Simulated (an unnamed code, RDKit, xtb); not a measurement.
# C3H10OSSi2: which of the isomers drawn lies lowest?

Which of a sample of isomers of C3H10OSSi2 is the most stable in the gas at 298.15 K, and what are its properties? The sample is small against all isomers, and the most stable one of this formula need not be in it.

Plan: many cheap relaxations first (GFN2-xTB), then density-functional screening, relaxation at B3LYP/def2-SVP, vibrations (at GFN2-xTB) and a final energy. The numbers are computed, not measured.

### 1 Drawing up candidates

Isomers were taken from a list of plausible structures; this is a sample, not all of them. That gives 14 candidates.

| label | SMILES | spin |
| --- | --- | --- |
| c069 | CS[Si@@H]1CC[SiH2]O1 | singlet |
| c158 | C=C(C)S[SiH2]O[SiH3] | singlet |
| c310 | [SiH3]C[Si@@H]1OCCS1 | singlet |
| c407 | O=[S@@]1CC[Si@H]([SiH3])C1 | singlet |
| c455 | [SiH3]O[C@@H]1C[SiH2]CS1 | singlet |
| c469 | OC/C=C\[SiH2]S[SiH3] | singlet |
| c563 | C=C[Si@H](S)[SiH2]OC | singlet |
| c594 | CS[C@H]1C[SiH2]O[SiH2]1 | singlet |
| c610 | S[SiH2]O[SiH2]C1CC1 | singlet |
| c632 | C=C[SiH2]S[SiH2]OC | singlet |
| c658 | CS/C(=C/[SiH3])[SiH2]O | singlet |
| c716 | CO[Si@H]1C[Si@H](S)C1 | singlet |
| c752 | O[Si@@H]1C[C@@H]([SiH3])CS1 | singlet |
| c798 | O[Si@@H]1C[C@H](S)C[SiH2]1 | singlet |

Candidates are built by distance geometry, with a force field where one applies, in up to four conformers (letters a to d).

### 2 Search with GFN2-xTB

All 47 starts are relaxed the same way. One of them, c158c (taken from a list of plausible isomers, embedded by distance geometry and MMFF94), in full:

start.xyz reads:

```xyz
17
c158c
C      0.205670     1.307201    -0.606071
C     -0.815690     1.302827     0.212560
C     -2.212062     1.455061    -0.253410
O     -0.096776    -1.976381     1.463140
S     -0.517786     1.087954     1.905560
Si    -1.071293    -0.990306     2.338392
Si     0.093059    -3.540755     1.210057
H      1.225550     1.184800    -0.211865
H      0.135438     1.429163    -1.646746
H     -2.634316     2.307350     0.228711
H     -2.229538     1.659809    -1.347089
H     -2.803781     0.562591    -0.065107
H     -2.502050    -1.211810     2.024832
H     -0.906611    -1.232162     3.847583
H      1.213746    -3.776950     0.209253
H      0.353955    -4.266721     2.444785
H     -1.181574    -4.102251     0.580986
```

Command:

```sh
xtb start.xyz --gfn 2 --opt
```

What it wrote (excerpt; [...] marks lines left out):

```text
* xtb version 6.7.1
[...]
          :  # basis functions                  56          :
[...]
          :  # electrons                        42          :
[...]
          :  Hamiltonian                  GFN2-xTB          :
[...]
          :  net charge                          0          :
          :  unpaired electrons                  0          :
[...]
   *** convergence criteria satisfied after 14 iterations ***
[...]
   *** GEOMETRY OPTIMIZATION CONVERGED AFTER 63 ITERATIONS ***
[...]
   *** convergence criteria satisfied after 3 iterations ***
[...]
         ::                     SUMMARY                     ::
         :::::::::::::::::::::::::::::::::::::::::::::::::::::
         :: total energy             -22.406593778102 Eh    ::
         :: gradient norm              0.000873011779 Eh/a0 ::
         :: HOMO-LUMO gap              3.917415491290 eV    ::
         ::.................................................::
         :: SCC energy               -22.658662311458 Eh    ::
         :: -> isotropic ES            0.057138324949 Eh    ::
         :: -> anisotropic ES          0.001043085860 Eh    ::
         :: -> anisotropic XC          0.006827605195 Eh    ::
         :: -> dispersion             -0.015963703483 Eh    ::
         :: repulsion energy           0.252068533356 Eh    ::
         :: add. restraining           0.000000000000 Eh    ::
         :: total charge              -0.000000000000 e     ::
         :::::::::::::::::::::::::::::::::::::::::::::::::::::
[...]
        21        2.0000           -0.3619259              -9.8485 (HOMO)
        22                         -0.2179635              -5.9311 (LUMO)
[...]
     #   Z          covCN         q      C6AA      α(0)
     1   6          2.900    -0.105    30.640     9.076
     2   6          2.932     0.061    26.637     8.464
     3   6          3.785    -0.108    22.576     6.768
     4   8          1.540    -0.453    21.981     6.325
     5  16          1.939    -0.325   155.227    20.970
     6  14          3.544     0.558    97.755    19.054
     7  14          3.582     0.523    97.821    19.013
     8   1          0.926     0.051     2.304     2.374
     9   1          0.926     0.044     2.402     2.424
    10   1          0.925     0.060     2.202     2.320
    11   1          0.925     0.047     2.352     2.398
    12   1          0.924     0.051     2.313     2.378
    13   1          0.920    -0.067     4.527     3.328
    14   1          0.922    -0.073     4.689     3.387
[...]
     #   Z sym  total        # sym  WBO       # sym  WBO       # sym  WBO
 ---------------------------------------------------------------------------
     1   6      3.989 --     2      1.911     8      0.975     9      0.967
     2   6      3.966 --     1      1.911     3      1.034     5      0.996
     3   6      3.996 --     2      1.034    11      0.979    10      0.971
                            12      0.965
     4   8      2.343 --     6      1.136     7      1.037
     5  16      2.150 --     2      0.996     6      0.932
     6  14      3.912 --     4      1.136     5      0.932    14      0.875
                            13      0.872
     7  14      3.791 --     4      1.037    15      0.895    16      0.894
                            17      0.894
     8   1      0.997 --     1      0.975
     9   1      0.998 --     1      0.967
    10   1      0.996 --     3      0.971
[...]
molecular dipole:
                 x           y           z       tot (Debye)
 q only:       -0.270      -0.700      -0.314
   full:       -0.367      -0.911      -0.390       2.686
molecular quadrupole (traceless):
[...]
          | TOTAL ENERGY              -22.406593778102 Eh   |
          | GRADIENT NORM               0.000873011779 Eh/α |
          | HOMO-LUMO GAP               3.917415491290 eV   |
           -------------------------------------------------
[...]
```

Hardware: 4 threads of Arm Neoverse V1, shared host.

### 3 Distinct minima at GFN2-xTB

47 of the 47 relaxations converged; 2 ended on a minimum already found. 45 distinct structures remain, the lowest 22 here:

| label | start | SMILES after | spin | energy (kcal/mol) |
| --- | --- | --- | --- | --- |
| c158c | drawn | C=C(C)S[SiH2]O[SiH3] | singlet | 0.0 |
| c158a | drawn | C=C(C)S[SiH2]O[SiH3] | singlet | 0.1 |
| c069b | drawn | CS[Si@@H]1CC[SiH2]O1 | singlet | 0.6 |
| c069d | drawn | CS[Si@@H]1CC[SiH2]O1 | singlet | 1.0 |
| c069a | drawn | CS[Si@@H]1CC[SiH2]O1 | singlet | 1.3 |
| c610b | drawn | S[SiH2]O[SiH2]C1CC1 | singlet | 1.8 |
| c069c | drawn | CS[Si@@H]1CC[SiH2]O1 | singlet | 1.9 |
| c610d | drawn | S[SiH2]O[SiH2]C1CC1 | singlet | 2.1 |
| c610a | drawn | S[SiH2]O[SiH2]C1CC1 | singlet | 2.3 |
| c610c | drawn | S[SiH2]O[SiH2]C1CC1 | singlet | 2.3 |
| c594a | drawn | CS[C@H]1C[SiH2]O[SiH2]1 | singlet | 16.8 |
| c594c | drawn | CS[C@H]1C[SiH2]O[SiH2]1 | singlet | 16.9 |
| c594d | drawn | CS[C@H]1C[SiH2]O[SiH2]1 | singlet | 17.5 |
| c594b | drawn | CS[C@H]1C[SiH2]O[SiH2]1 | singlet | 17.6 |
| c752a | drawn | O[Si@@H]1C[C@@H]([SiH3])CS1 | singlet | 25.8 |
| c752b | drawn | O[Si@@H]1C[C@@H]([SiH3])CS1 | singlet | 27.2 |
| c310d | drawn | [SiH3]C[Si@@H]1OCCS1 | singlet | 27.6 |
| c310a | drawn | [SiH3]C[Si@@H]1OCCS1 | singlet | 28.5 |
| c310b | drawn | [SiH3]C[Si@@H]1OCCS1 | singlet | 28.6 |
| c310c | drawn | [SiH3]C[Si@@H]1OCCS1 | singlet | 28.7 |
| c632c | drawn | C=C[SiH2]S[SiH2]OC | singlet | 34.8 |
| c632d | drawn | C=C[SiH2]S[SiH2]OC | singlet | 35.0 |

### 4 Single points on the low minima

A choice of the minima (the low ones first, few conformers of a pattern, up to a cap) and the lowest that fell apart get a single point at r2SCAN-D4/def2-SVP on the tight-binding geometry, and one at HF/STO-3G for comparison. The lowest singlets are also tried as triplets at the same geometry (label ending in t). Within 30 kcal/mol but not screened, among others: c069a, c069c, c610a, c610c, c594d, c594b, c310b, c310c. The first, c158c:

input.yaml reads:

```yaml
crystal:
  periodic: [false, false, false]
  atoms:
    - {symbol: C, position_ang: [0.392184, 0.687813, -0.481491]}
    - {symbol: C, position_ang: [-0.697043, 0.822383, 0.254972]}
    - {symbol: C, position_ang: [-2.095224, 0.735653, -0.255301]}
    - {symbol: O, position_ang: [-0.863710, -1.873763, 1.831512]}
    - {symbol: S, position_ang: [-0.538376, 1.179936, 2.001922]}
    - {symbol: Si, position_ang: [-1.246234, -0.669660, 2.828370]}
    - {symbol: Si, position_ang: [-0.088919, -2.730747, 0.686790]}
    - {symbol: H, position_ang: [1.375991, 0.777216, -0.056689]}
    - {symbol: H, position_ang: [0.332742, 0.504409, -1.541725]}
    - {symbol: H, position_ang: [-2.643038, 1.639388, 0.009948]}
    - {symbol: H, position_ang: [-2.100896, 0.617872, -1.336942]}
    - {symbol: H, position_ang: [-2.609279, -0.113095, 0.197137]}
    - {symbol: H, position_ang: [-2.701033, -0.686185, 2.896170]}
    - {symbol: H, position_ang: [-0.535436, -0.825986, 4.082454]}
    - {symbol: H, position_ang: [1.295118, -2.272755, 0.616050]}
    - {symbol: H, position_ang: [-0.204189, -4.107342, 1.158501]}
    - {symbol: H, position_ang: [-0.816716, -2.485717, -0.556107]}
basis:
  gaussian: {orbitals: def2-SVP}
total_charge: 0
hamiltonian: {xc: r2scan, dispersion: d4}
scf: {lower_state_search: off}
```

Command:

```sh
dft run input.yaml --threads 4 --pin off --max-ram 7830MiB --events-out events.jsonl --progress --plain --runs-dir runs
```

What it wrote (excerpt; [...] marks lines left out):

```text
Warning: RAYON_NUM_THREADS=4 ignored (pool sized by the plan → 4); use --threads N
Functional definition: r2SCAN
  name "r2SCAN"
[...]
1794 factors; their error is unknown
[...]
mean field -31896.07751418 eV, -1172.1592287081 hartree, gradient 4.2e-6 eV, S^2 0.000000; 0 other end points of the search recorded, 0 dependent functions left out
reference -31896.07752698 eV, -1172.1592291788 hartree; 40, 40 occupied and 120, 120 virtual orbitals, 1794 factors
Total energy: -31896.22299956 eV, -1172.1645751974 hartree
Checks for a lower state left out: stability, starts, cluster_reference, orbital_swaps, neighbouring_geometries, increment
```

Run time: 2.5 s. Hardware: 4 threads of Arm Neoverse V1, shared host; peak memory 0.23 GiB.

Relative energies in kcal/mol, each column from its lowest structure that stays in one piece:

| label | SMILES | spin | GFN2-xTB | HF/STO-3G | r2SCAN-D4/def2-SVP |
| --- | --- | --- | --- | --- | --- |
| c069b | CS[Si@@H]1CC[SiH2]O1 | singlet | 0.6 | 0.0 | 0.0 |
| c069d | CS[Si@@H]1CC[SiH2]O1 | singlet | 1.0 | 0.5 | 2.0 |
| c610b | S[SiH2]O[SiH2]C1CC1 | singlet | 1.8 | 51.7 | 21.1 |
| c752a | O[Si@@H]1C[C@@H]([SiH3])CS1 | singlet | 25.8 | 23.4 | 23.8 |
| c610d | S[SiH2]O[SiH2]C1CC1 | singlet | 2.1 | 50.7 | 24.1 |
| c752b | O[Si@@H]1C[C@@H]([SiH3])CS1 | singlet | 27.2 | 25.6 | 24.9 |
| c594a | CS[C@H]1C[SiH2]O[SiH2]1 | singlet | 16.8 | 21.4 | 25.7 |
| c594c | CS[C@H]1C[SiH2]O[SiH2]1 | singlet | 16.9 | 22.8 | 27.3 |
| c310d | [SiH3]C[Si@@H]1OCCS1 | singlet | 27.6 | 16.0 | 28.0 |
| c158c | C=C(C)S[SiH2]O[SiH3] | singlet | 0.0 | 62.6 | 28.6 |
| c310a | [SiH3]C[Si@@H]1OCCS1 | singlet | 28.5 | 15.2 | 28.7 |
| c158a | C=C(C)S[SiH2]O[SiH3] | singlet | 0.1 | 62.4 | 29.3 |
| c069bt | CS[Si@@H]1CC[SiH2]O1 | triplet | – | – | 125.3 |
| c610bt | S[SiH2]O[SiH2]C1CC1 | triplet | – | – | 160.3 |

Measured from c069b, GFN2-xTB misplaces c158a by 30 kcal/mol against r2SCAN-D4/def2-SVP, so minima dropped on its energies alone could hide the lowest isomer.

### 5 Third filter: density-functional geometries

3 candidates are relaxed at B3LYP/def2-SVP (chosen among the lowest in one piece, one conformer a pattern). The first, c069b:

input.yaml reads:

```yaml
crystal:
  periodic: [false, false, false]
  atoms:
    - {symbol: C, position_ang: [1.658873, 2.321913, 2.555892]}
    - {symbol: C, position_ang: [-0.552979, -0.485825, -0.499574]}
    - {symbol: C, position_ang: [-1.499606, -1.530618, 0.107296]}
    - {symbol: O, position_ang: [-0.335806, -0.284954, 2.190116]}
    - {symbol: S, position_ang: [1.026384, 2.146568, 0.858623]}
    - {symbol: Si, position_ang: [0.606122, 0.054911, 0.899480]}
    - {symbol: Si, position_ang: [-1.753092, -1.086899, 1.945184]}
    - {symbol: H, position_ang: [1.771376, 3.384121, 2.745051]}
    - {symbol: H, position_ang: [2.620370, 1.824406, 2.634063]}
    - {symbol: H, position_ang: [0.946729, 1.885425, 3.248265]}
    - {symbol: H, position_ang: [1.831322, -0.714057, 1.090409]}
    - {symbol: H, position_ang: [-1.129213, 0.373272, -0.848319]}
    - {symbol: H, position_ang: [-0.032738, -0.886432, -1.367757]}
    - {symbol: H, position_ang: [-1.023887, -2.512364, 0.047168]}
    - {symbol: H, position_ang: [-2.421636, -1.600823, -0.469265]}
    - {symbol: H, position_ang: [-2.830393, -0.136038, 2.195860]}
    - {symbol: H, position_ang: [-1.705743, -2.219631, 2.858513]}
basis:
  gaussian: {orbitals: def2-SVP}
relax: {f_tol: 0.006}
scf: {lower_state_search: "off"}
hamiltonian: {xc: {name: B3LYP}}
```

Command:

```sh
dft run input.yaml --threads 4 --pin off --max-ram 7830MiB --events-out events.jsonl --progress --plain --runs-dir runs
```

What it wrote (excerpt; [...] marks lines left out):

```text
Warning: RAYON_NUM_THREADS=4 ignored (pool sized by the plan → 4); use --threads N
[...]
Functional definition: B3LYP
  name "B3LYP"
[...]
1693 factors; integrals over basis functions are off by at most 3.9e-4 eV
[...]
mean field -31903.92684585 eV, -1172.4476863268 hartree, gradient 2.2e-6 eV, S^2 0.000000; 0 other end points of the search recorded, 0 dependent functions left out
[...]
reference -31903.92716638 eV, -1172.4476981060 hartree; 40, 40 occupied and 120, 120 virtual orbitals, 1693 factors
relax step   1: F+E_penalty+E_count = -31903.92684585 eV  Δ(F+E_penalty+E_count) = +0.000e0 eV  max|allowed force component| = 1.401e0 eV/Å  Δτ_max = 0.0000 Å  (16 SCF iters, accepted)
[...]
relax step   4: F+E_penalty+E_count = -31904.16403357 eV  Δ(F+E_penalty+E_count) = -6.637e-3 eV  max|allowed force component| = 7.463e-2 eV/Å  Δτ_max = 0.0469 Å  (19 SCF iters, accepted)
[...]
Atom 8 at     2.798073     1.855571     2.366544 Å, force     0.000980    -0.001554     0.000021 eV/Å
Atom 9 at     1.397298     2.246521     3.426691 Å, force    -0.001886    -0.001505     0.002096 eV/Å
Atom 10 at     1.800293    -0.554636     1.297638 Å, force    -0.000759    -0.001718    -0.000132 eV/Å
Atom 11 at    -1.114719     0.423013    -0.748602 Å, force     0.000121    -0.000014     0.000464 eV/Å
Atom 12 at     0.095825    -0.758042    -1.255259 Å, force    -0.000307     0.000443    -0.000943 eV/Å
Atom 13 at    -0.994576    -2.567302    -0.021270 Å, force    -0.000115     0.000022     0.000061 eV/Å
Atom 14 at    -2.391955    -1.657403    -0.604570 Å, force    -0.000190    -0.000675    -0.000437 eV/Å
Atom 15 at    -3.141279    -0.452594     2.083792 Å, force     0.000023    -0.000551    -0.000099 eV/Å
Atom 16 at    -2.057832    -2.539434     2.675368 Å, force    -0.000220    -0.000122     0.000323 eV/Å
Dipole moment:     0.078098    -0.148152    -0.128531 e Å
Checks for a lower state left out: stability, starts, cluster_reference, orbital_swaps, neighbouring_geometries, increment
```

Run time: 36 s. Hardware: 4 threads of Arm Neoverse V1, shared host; peak memory 0.45 GiB.

Energy change by step (eV): 0.0000, -0.1993, -0.2306, -0.2372, -0.2414, -0.2442, -0.2469, -0.2488, -0.2499, -0.2502, -0.2503, -0.2503.

After the run. Some bond lengths: C2–C3 1.557 Å, C1–S5 1.841 Å, C2–Si6 1.903 Å, O4–Si6 1.685 Å, S5–Si6 2.143 Å, C3–Si7 1.907 Å, O4–Si7 1.686 Å, C1–H8 1.098 Å, C1–H9 1.099 Å, C1–H10 1.099 Å, Si6–H11 1.490 Å, C2–H12 1.104 Å, C2–H13 1.102 Å, C3–H14 1.104 Å, C3–H15 1.102 Å, Si7–H16 1.492 Å. Some angles: C2–C3–Si7 107.4°, C3–C2–Si6 107.8°, C1–S5–Si6 101.3°, C2–Si6–O4 100.3°, C2–Si6–S5 109.3°, O4–Si6–S5 114.2°, Si6–O4–Si7 116.3°, C3–Si7–O4 99.8°, C2–C3–H14 110.0°, C2–C3–H15 111.9°.

### 6 After refinement

| label | spin | r2SCAN-D4/def2-SVP (kcal/mol) | B3LYP/def2-SVP, relaxed (kcal/mol) | time |
| --- | --- | --- | --- | --- |
| c069b | singlet | 0.0 | 0.0 | 36 s |
| c610b | singlet | 21.1 | 18.8 | 1.8 min |
| c752a | singlet | 23.8 | 26.7 | 34 s |

c069b: Some bond lengths: C2–C3 1.557 Å, C1–S5 1.841 Å, C2–Si6 1.903 Å, O4–Si6 1.685 Å, S5–Si6 2.143 Å, C3–Si7 1.907 Å, O4–Si7 1.686 Å, C1–H8 1.098 Å, C1–H9 1.099 Å, C1–H10 1.099 Å, Si6–H11 1.490 Å, C2–H12 1.104 Å, C2–H13 1.102 Å, C3–H14 1.104 Å, C3–H15 1.102 Å, Si7–H16 1.492 Å. Some angles: C2–C3–Si7 107.4°, C3–C2–Si6 107.8°, C1–S5–Si6 101.3°, C2–Si6–O4 100.3°, C2–Si6–S5 109.3°, O4–Si6–S5 114.2°, Si6–O4–Si7 116.3°, C3–Si7–O4 99.8°, C2–C3–H14 110.0°, C2–C3–H15 111.9°.

c610b: Some bond lengths: C1–C2 1.520 Å, C1–C3 1.520 Å, C2–C3 1.499 Å, O4–Si6 1.651 Å, S5–Si6 2.162 Å, C1–Si7 1.862 Å, O4–Si7 1.672 Å, S5–H8 1.354 Å, Si6–H9 1.488 Å, Si6–H10 1.483 Å, Si7–H11 1.491 Å, Si7–H12 1.496 Å, C1–H13 1.098 Å, C2–H14 1.094 Å, C2–H15 1.095 Å, C3–H16 1.094 Å. Some angles: C1–C2–C3 60.5°, C2–C1–C3 59.1°, C2–C1–Si7 121.3°, C3–C1–Si7 121.7°, C1–C3–C2 60.4°, O4–Si6–S5 113.3°, Si6–O4–Si7 152.2°, C1–Si7–O4 108.9°, C1–C2–H14 117.6°, C1–C2–H15 118.1°.

c752a: Some bond lengths: C1–C2 1.547 Å, C2–C3 1.535 Å, C3–S5 1.869 Å, C1–Si6 1.898 Å, O4–Si6 1.670 Å, S5–Si6 2.162 Å, C2–Si7 1.909 Å, O4–H8 0.965 Å, Si6–H9 1.483 Å, C1–H10 1.106 Å, C1–H11 1.102 Å, C2–H12 1.107 Å, Si7–H13 1.492 Å, Si7–H14 1.494 Å, Si7–H15 1.494 Å, C3–H16 1.102 Å. Some angles: C1–C2–C3 109.7°, C1–C2–Si7 112.7°, C3–C2–Si7 112.2°, C2–C1–Si6 107.5°, C2–C3–S5 111.8°, C3–S5–Si6 93.7°, C1–Si6–O4 115.8°, C1–Si6–S5 97.2°, O4–Si6–S5 112.3°, C1–C2–H12 108.4°.

### 7 Are they minima? Harmonic frequencies

The lowest few in one piece go on as finalists. In this search the thermal terms come from GFN2-xTB at its own nearest minimum. The first, c069b:

start.xyz reads:

```xyz
17
c069b
C      1.892897     2.470550     2.472229
C     -0.537958    -0.454282    -0.406068
C     -1.503741    -1.589611     0.045018
O     -0.540577    -0.440516     2.353005
S      0.745997     2.215835     1.054687
Si     0.469905     0.091028     1.113241
Si    -1.920750    -1.286684     1.880999
H      2.179181     3.530962     2.457561
H      2.798073     1.855571     2.366544
H      1.397298     2.246521     3.426691
H      1.800293    -0.554636     1.297638
H     -1.114719     0.423013    -0.748602
H      0.095825    -0.758042    -1.255259
H     -0.994576    -2.567302    -0.021270
H     -2.391955    -1.657403    -0.604570
H     -3.141279    -0.452594     2.083792
H     -2.057832    -2.539434     2.675368
```

Command:

```sh
xtb start.xyz --gfn 2 --ohess tight
```

What it wrote (excerpt; [...] marks lines left out):

```text
* xtb version 6.7.1
[...]
          :  # basis functions                  56          :
[...]
          :  # electrons                        42          :
[...]
          :  Hamiltonian                  GFN2-xTB          :
[...]
          :  net charge                          0          :
          :  unpaired electrons                  0          :
[...]
   *** convergence criteria satisfied after 15 iterations ***
[...]
   *** GEOMETRY OPTIMIZATION CONVERGED AFTER 26 ITERATIONS ***
[...]
   *** convergence criteria satisfied after 3 iterations ***
[...]
         ::                     SUMMARY                     ::
         :::::::::::::::::::::::::::::::::::::::::::::::::::::
         :: total energy             -22.405676424843 Eh    ::
         :: gradient norm              0.000261514675 Eh/a0 ::
         :: HOMO-LUMO gap              4.202016227182 eV    ::
         ::.................................................::
         :: SCC energy               -22.630981784858 Eh    ::
         :: -> isotropic ES            0.064224597793 Eh    ::
         :: -> anisotropic ES         -0.000110388896 Eh    ::
         :: -> anisotropic XC          0.001593057827 Eh    ::
         :: -> dispersion             -0.014277780388 Eh    ::
         :: repulsion energy           0.225305360015 Eh    ::
         :: add. restraining           0.000000000000 Eh    ::
         :: total charge              -0.000000000000 e     ::
         :::::::::::::::::::::::::::::::::::::::::::::::::::::
[...]
        21        2.0000           -0.3629128              -9.8754 (HOMO)
        22                         -0.2084915              -5.6733 (LUMO)
[...]
molecular dipole:
                 x           y           z       tot (Debye)
 q only:       -0.264      -0.663       0.244
   full:       -0.276      -0.958       0.297       2.645
molecular quadrupole (traceless):
[...]
          | TOTAL ENERGY              -22.405676424844 Eh   |
          | TOTAL ENTHALPY            -22.270968052750 Eh   |
          | TOTAL FREE ENERGY         -22.318141330612 Eh   |
          | GRADIENT NORM               0.000261839495 Eh/α |
[...]
```

### 8 Zero-point energy and free-energy terms

As xtb prints them, at 298.15 K, with its own treatment of low modes:

| label | SMILES | spin | lowest mode (cm⁻¹) | zero-point (kcal/mol) | G − E (kcal/mol) |
| --- | --- | --- | --- | --- | --- |
| c069b | CS[Si@@H]1CC[SiH2]O1 | singlet | 36 | 77.5 | 54.9 |
| c610b | S[SiH2]O[SiH2]C1CC1 | singlet | 11 | 73.7 | 50.0 |
| c752a | O[Si@@H]1C[C@@H]([SiH3])CS1 | singlet | 62 | 75.5 | 53.1 |

[end of part 1 of 2]
